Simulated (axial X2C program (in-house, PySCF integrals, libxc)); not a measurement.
# WGa: bond curves with and without spin–orbit coupling, part 2 of 2

Computed with an in-house X2C program for linear molecules on PySCF integrals; all-electron X2C, W dyall-cv3z, Ga dyall-cv3z. The steps go on from the part before.

**9. PBE0, 2c**

State followed: Ω = 5/2 (excess of +ω over −ω: ω = 5/2). The scan is laid around 2.628 Å, a first estimate of the minimum, and this SCF restarts from the orbitals of the search.

Output at 2.628 Å:

```text
two-component X2C + atomic mean field  PBE0
basis functions 293  fitting functions 1517  grid points 5800
iter        total energy     max residual
   1     -18084.590618762     1.74e+01
   2     -18085.323543254     6.76e-03
   3     -18085.322567594     8.83e-03
   4     -18085.324552642     1.39e-03
   5     -18085.324526424     1.51e-03
   6     -18085.324615402     3.54e-04
   7     -18085.324616959     1.17e-04
   8     -18085.324617389     1.04e-05
   9     -18085.324617419     1.07e-05
  10     -18085.324617442     7.82e-06
  11     -18085.324617455     4.69e-06
  12     -18085.324617462     2.50e-06
  13     -18085.324617465     1.64e-06
  14     -18085.324617465     2.88e-07
converged
one-electron -25767.61079295  Coulomb 7639.38447878  exact exchange -99.44050309  xc functional -304.92898019  nuclear repulsion 461.92257300  atomic mean-field constant -14.65139301
```

Along the bond, energies from the lowest point:

| R (Å) | E (eV) | μ (D) | HOMO (eV) | LUMO (eV) | iterations |
| --- | --- | --- | --- | --- | --- |
| 2.286 | 0.5390 | -0.74 | -4.65 | -2.56 | 17 |
| 2.392 | 0.2151 | -0.67 | -4.67 | -2.39 | 16 |
| 2.470 | 0.0814 | -0.57 | -4.68 | -2.29 | 16 |
| 2.549 | 0.0154 | -0.45 | -4.68 | -2.21 | 16 |
| 2.628 | 0.0000 | -0.30 | -4.67 | -2.14 | 14 |
| 2.720 | 0.0282 | -0.10 | -4.66 | -2.09 | 16 |
| 2.812 | 0.0914 | 0.14 | -4.64 | -2.05 | 16 |
| 2.930 | 0.2056 | 0.46 | -4.61 | -2.03 | 16 |
| 3.075 | 0.3733 | 0.87 | -4.57 | -2.04 | 16 |
| 3.285 | 0.6346 | 1.45 | -4.50 | -2.08 | 16 |

Dipoles are positive if Ga is the positive end.

Outer spinors at the reference distance:

| ω | occupied | ε (eV) | atomic character | λ mixture |
| --- | --- | --- | --- | --- |
| -3/2 | yes | -22.47 | 100% Ga d | 89% δ, 11% π |
| 3/2 | yes | -22.45 | 100% Ga d | 87% δ, 13% π |
| -1/2 | yes | -22.33 | 100% Ga d | 65% π, 35% σ |
| 1/2 | yes | -22.32 | 100% Ga d | 61% π, 39% σ |
| 5/2 | yes | -22.06 | 100% Ga d | 100% δ |
| -5/2 | yes | -22.04 | 100% Ga d | 100% δ |
| 3/2 | yes | -21.94 | 100% Ga d | 87% π, 13% δ |
| -3/2 | yes | -21.92 | 100% Ga d | 89% π, 11% δ |
| 1/2 | yes | -21.89 | 100% Ga d | 61% σ, 39% π |
| -1/2 | yes | -21.89 | 100% Ga d | 65% σ, 35% π |
| 1/2 | yes | -10.65 | 61% Ga s, 14% W s, 12% W d | 100% σ |
| -1/2 | yes | -10.08 | 67% Ga s, 10% W p, 10% W s | 100% σ |
| 1/2 | yes | -6.17 | 55% W s, 19% W d, 17% Ga p | 100% σ |
| -3/2 | yes | -5.89 | 100% W d | 99% δ, 1% π |
| -1/2 | yes | -5.89 | 86% W d, 10% Ga p, 2% Ga d | 99% π, 1% σ |
| 3/2 | yes | -5.62 | 84% W d, 12% Ga p, 2% Ga d | 99% π, 1% δ |
| 1/2 | yes | -5.48 | 61% W d, 23% Ga p, 9% Ga s | 99% σ, 1% π |
| 5/2 | yes | -5.31 | 100% W d | 100% δ |
| -1/2 | yes | -4.67 | 52% Ga p, 33% W s, 5% W d | 100% σ |
| 1/2 | no | -2.14 | 60% Ga p, 27% W d, 9% W p | 99% π, 1% σ |
| -1/2 | no | -2.06 | 44% Ga p, 43% W p, 11% W d | 98% π, 2% σ |
| -3/2 | no | -2.03 | 61% Ga p, 26% W d, 9% W p | 100% π |
| 3/2 | no | -1.84 | 47% Ga p, 38% W p, 12% W d | 99% π, 1% δ |

PBE0 fields in the half plane through the axis: z from -2.4 to 4.8 Å across, distance from the axis 0.15 to 2.25 Å upwards; W lies at z = 0 and Ga at z = 2.628 Å; the ELF is damped to zero where the density is low.

log10 density (e/bohr³). Ten even steps from '0' (-3.93 ) to '9' (1.80 ):
```
0001111222211111111110000
0011122222222222222111100
0112223333332222222222110
1122233344333333333332211
1122334444443334444333221
1223345565544444555443321
1223456777654445676543322
1233456898654456897544322
```

ELF. Ten even steps from '0' (0.00 ) to '9' (0.96 ):
```
0001122232221100001111000
0011233344332210112455310
0122334444444322235677752
1123333344445433345789985
1233333444345542223589998
2333224565435531121369999
2333335434534522564258999
2333346525544514727238999
```

Re = 2.617 Å, ωe = 183.3 cm⁻¹, ωexe = 0.521 cm⁻¹, Be = 0.04908 cm⁻¹, De = 1.87 eV, μ = -0.32 D.

**10. HF, 2c**

Output at 2.628 Å:

```text
two-component X2C + atomic mean field  HF
basis functions 293  fitting functions 1517  grid points 5800
iter        total energy     max residual
   1     -18078.717146540     9.84e-01
   2     -18078.776508123     2.13e-02
   3     -18078.779282375     2.73e-02
   4     -18078.783319875     3.30e-03
   5     -18078.784443422     2.77e-03
   6     -18078.785163990     2.71e-03
   7     -18078.786223315     2.49e-03
   8     -18078.787482154     2.27e-03
   9     -18078.789365740     1.44e-03
  10     -18078.789671480     1.16e-03
  11     -18078.790057624     7.43e-04
  12     -18078.790223943     3.40e-04
  13     -18078.790257704     3.66e-04
  14     -18078.790289881     8.98e-05
  15     -18078.790292458     4.65e-05
  16     -18078.790293244     3.16e-05
  17     -18078.790293569     2.30e-05
  18     -18078.790293731     2.17e-05
  19     -18078.790293908     1.12e-05
  20     -18078.790293982     1.08e-05
  21     -18078.790294043     1.13e-05
  22     -18078.790294076     1.17e-05
  23     -18078.790294106     2.80e-05
  24     -18078.790294119     2.78e-05
  25     -18078.790295009     1.10e-04
  26     -18078.790295135     8.68e-05
  27     -18078.790295242     3.64e-05
  28     -18078.790295431     2.87e-05
  29     -18078.790295470     2.26e-05
  30     -18078.790295498     1.61e-05
  31     -18078.790295512     1.03e-05
  32     -18078.790295518     6.48e-06
  33     -18078.790295520     4.01e-06
  34     -18078.790295522     2.95e-06
converged
one-electron -25772.46187838  Coulomb 7644.59074886  exact exchange -398.19034600  xc functional 0.00000000  nuclear repulsion 461.92257300  atomic mean-field constant -14.65139301
```

No constants are quoted: the dipole of the solution doesn't run smoothly along the scan, a sign that its character may change, so the fit is set aside.

**11. BHandHLYP, 2c**

Output at 2.628 Å:

```text
two-component X2C + atomic mean field  BHandHLYP
basis functions 293  fitting functions 1517  grid points 5800
iter        total energy     max residual
   1     -18085.529781387     3.44e-01
   2     -18085.535032649     9.65e-03
   3     -18085.534096623     1.70e-02
   4     -18085.536213056     1.22e-03
   5     -18085.536291238     8.40e-04
   6     -18085.536362046     5.00e-04
   7     -18085.536448894     3.60e-04
   8     -18085.536487711     2.32e-04
   9     -18085.536509998     1.56e-04
  10     -18085.536519562     7.86e-05
  11     -18085.536522183     3.89e-05
  12     -18085.536522933     1.83e-05
  13     -18085.536523140     1.38e-05
  14     -18085.536523295     6.66e-06
  15     -18085.536523319     2.86e-06
  16     -18085.536523322     1.63e-06
  17     -18085.536523323     8.82e-07
converged
one-electron -25769.28429955  Coulomb 7641.14667847  exact exchange -198.93976096  xc functional -205.73032128  nuclear repulsion 461.92257300  atomic mean-field constant -14.65139301
```

Re = 2.635 Å, ωe = 178.9 cm⁻¹, ωexe = 0.495 cm⁻¹, Be = 0.04843 cm⁻¹, De = 1.70 eV, μ = 0.03 D.

**12. Correlated methods, 2c**

Correlated methods: 9 electrons correlated (frozen shells, counted by type: W 5 s, 4 p, 2 d, 1 f; Ga 3 s, 2 p, 1 d), 377 virtual spinors in MP2, 90 natural virtuals in coupled cluster.

Output of the correlated part at 2.628 Å:

```text
correlated 9  virtual 377  natural virtual 90  E(MP2) -0.149305500  MP2 remainder -0.005307570
iter   CCSD correlation   residual
   1     -0.157408355   1.42e-01
   2     -0.165375332   8.15e-02
   3     -0.169007800   4.91e-02
   4     -0.171524767   3.09e-02
   5     -0.172482567   1.27e-02
   6     -0.172637044   4.75e-03
   7     -0.172706522   2.23e-03
   8     -0.172713244   1.09e-03
   9     -0.172713412   6.17e-04
  10     -0.172716363   4.00e-04
  11     -0.172714944   2.66e-04
  12     -0.172716600   1.44e-04
  13     -0.172715893   8.24e-05
  14     -0.172716451   4.73e-05
  15     -0.172716869   2.40e-05
  16     -0.172717287   1.26e-05
  17     -0.172717464   5.36e-06
  18     -0.172717513   2.14e-06
  19     -0.172717530   1.04e-06
(T) -0.010740938  T1 0.1040  D1 0.2573  max T2 0.102
```

MP2: No constants are quoted: the dipole of the HF reference doesn't run smoothly along the scan, a sign that its character may change, so the fit is set aside.

CCSD: No constants are quoted: the dipole of the HF reference doesn't run smoothly along the scan, a sign that its character may change, so the fit is set aside.

CCSD(T): No constants are quoted: the dipole of the HF reference doesn't run smoothly along the scan, a sign that its character may change, so the fit is set aside.

**13. A higher determinant, 2c**

State: Ω = 7/2 (excess of +ω over −ω: 2 × ω = 1/2, ω = 5/2).

Output at the reference distance:

```text
two-component X2C + atomic mean field  PBE0
basis functions 293  fitting functions 1517  grid points 5800
iter        total energy     max residual
   1     -18084.674977084     1.70e+01
   2     -18085.294426005     6.19e-03
   3     -18085.293935932     7.62e-03
   4     -18085.295060982     1.22e-03
   5     -18085.295078445     6.74e-04
   6     -18085.295088599     2.78e-04
   7     -18085.295091614     8.17e-05
   8     -18085.295091792     1.69e-05
   9     -18085.295091870     1.46e-05
  10     -18085.295091893     7.45e-06
  11     -18085.295091896     2.67e-06
  12     -18085.295091896     4.60e-07
converged
one-electron -25767.94171884  Coulomb 7639.77836069  exact exchange -99.45424098  xc functional -304.94867276  nuclear repulsion 461.92257300  atomic mean-field constant -14.65139301
```

| R (Å) | E above the lowest PBE0 point (eV) |
| --- | --- |
| 2.286 | 0.864 |
| 2.392 | 0.737 |
| 2.470 | 0.721 |
| 2.549 | 0.748 |
| 2.628 | 0.803 |
| 2.720 | 0.889 |
| 2.812 | 0.985 |
| 2.930 | 1.112 |
| 3.075 | 1.257 |

Re = 2.456 Å, ωe = 201.6 cm⁻¹, ωexe = 1.02 cm⁻¹, Be = 0.05576 cm⁻¹, μ = -1.23 D. Te = 0.72 eV. As a difference of two determinants it need not be a gap between pure terms.

**14. The 2c curves together**

Energy (eV) of the followed determinant, 2c, from each level's lowest point:

| R (Å) | PBE0 | HF (dipole not smooth) | MP2 (HF's dipole not smooth) | CCSD (HF's dipole not smooth) | CCSD(T) (HF's dipole not smooth) | BHandHLYP |
| --- | --- | --- | --- | --- | --- | --- |
| 2.286 | 0.539 | 0.688 | 0.739 | n/a | n/a | 0.580 |
| 2.392 | 0.215 | 0.603 | 0.250 | 0.309 | 0.292 | 0.243 |
| 2.470 | 0.081 | 0.387 | 0.099 | 0.138 | 0.124 | 0.099 |
| 2.549 | 0.015 | 0.236 | 0.021 | 0.040 | 0.033 | 0.024 |
| 2.628 | 0.000 | 0.133 | 0.000 | 0.000 | 0.000 | 0.000 |
| 2.720 | 0.028 | 0.030 | 0.228 | 0.128 | 0.127 | 0.019 |
| 2.812 | 0.091 | 0.017 | 0.087 | 0.059 | 0.083 | 0.074 |
| 2.930 | 0.206 | 0.000 | 0.183 | 0.156 | 0.199 | 0.180 |
| 3.075 | 0.373 | 0.011 | 0.322 | n/a | n/a | 0.340 |
| 3.285 | 0.635 | 0.055 | 0.531 | n/a | n/a | 0.595 |

Time for the job: 5.2 min (1 thread of Intel Xeon 6975P-C (Granite Rapids), shared host); peak memory 0.78 GiB.

**15. What came out**

What follows sums up all 2 parts.

Lowest determinant that the search found at its distance, spin-free: M_S = 5/2, Λ = 0 (beyond closed shells: σα, π+α, π-α, δ+α, δ-α).

Lowest determinant that the search found at its distance, 2c: Ω = 5/2 (excess of +ω over −ω: ω = 5/2).

```csv
Hamiltonian,level,Re (Å),ωe (cm⁻¹),De (eV),μ (D)
spin-free,PBE0,2.617,184.2,1.87,-0.34
spin-free,CCSD,2.661,178.4,1.54,n/a
spin-free,CCSD(T),2.642,188.5,1.74,n/a
spin-free,BHandHLYP,2.634,180.1,1.82,0.02
2c,PBE0,2.617,183.3,1.87,-0.32
2c,BHandHLYP,2.635,178.9,1.70,0.03
```

Dipoles are positive if Ga is the positive end. No constants: spin-free HF (too few points lie around the minimum for a second fit to confirm the first); spin-free MP2 (the reference is strongly spin-contaminated); 2c HF (the dipole of the solution doesn't run smoothly along the scan, a sign that its character may change, so the fit is set aside); 2c MP2 (the dipole of the HF reference doesn't run smoothly along the scan, a sign that its character may change, so the fit is set aside); 2c CCSD (the dipole of the HF reference doesn't run smoothly along the scan, a sign that its character may change, so the fit is set aside); 2c CCSD(T) (the dipole of the HF reference doesn't run smoothly along the scan, a sign that its character may change, so the fit is set aside).

Time per point (s) on 1 thread of Intel Xeon 6975P-C (Granite Rapids), shared host (2c runs); the times are rough: PBE0 2.2, BHandHLYP 2.5.

At PBE0, going from spin-free to two-component changes Re by 0 mÅ, ωe by -0.5 %; the spin-free picture holds up (part of it comes from the scalar share of the two-electron terms). It costs about 1.6 times the time. De moves by -0.01 eV; both De rest on single-determinant atoms, which can miss part of an open shell's spin–orbit lowering.

De refers to W + Ga, each in the lowest determinant found, which need not be this curve's own limit. The state is a single determinant with fixed occupations, the lowest that a limited PBE0 search found. De is counted from the lowest determinant-based energies of the atoms at the same level, without counterpoise correction. Density functionals use the spin component along the axis (collinear). CCSD and (T) use frozen natural virtuals with an MP2 correction for the truncation. With several unpaired electrons one determinant need not be a pure state. The spin-free determinant is spin-contaminated at some levels. With the outer-core shells frozen, correlated bond lengths of heavy atoms tend to come out a few hundredths of an ångström too long. T1 at Re is 0.072 (Lee–Taylor), above the customary mark of 0.02.
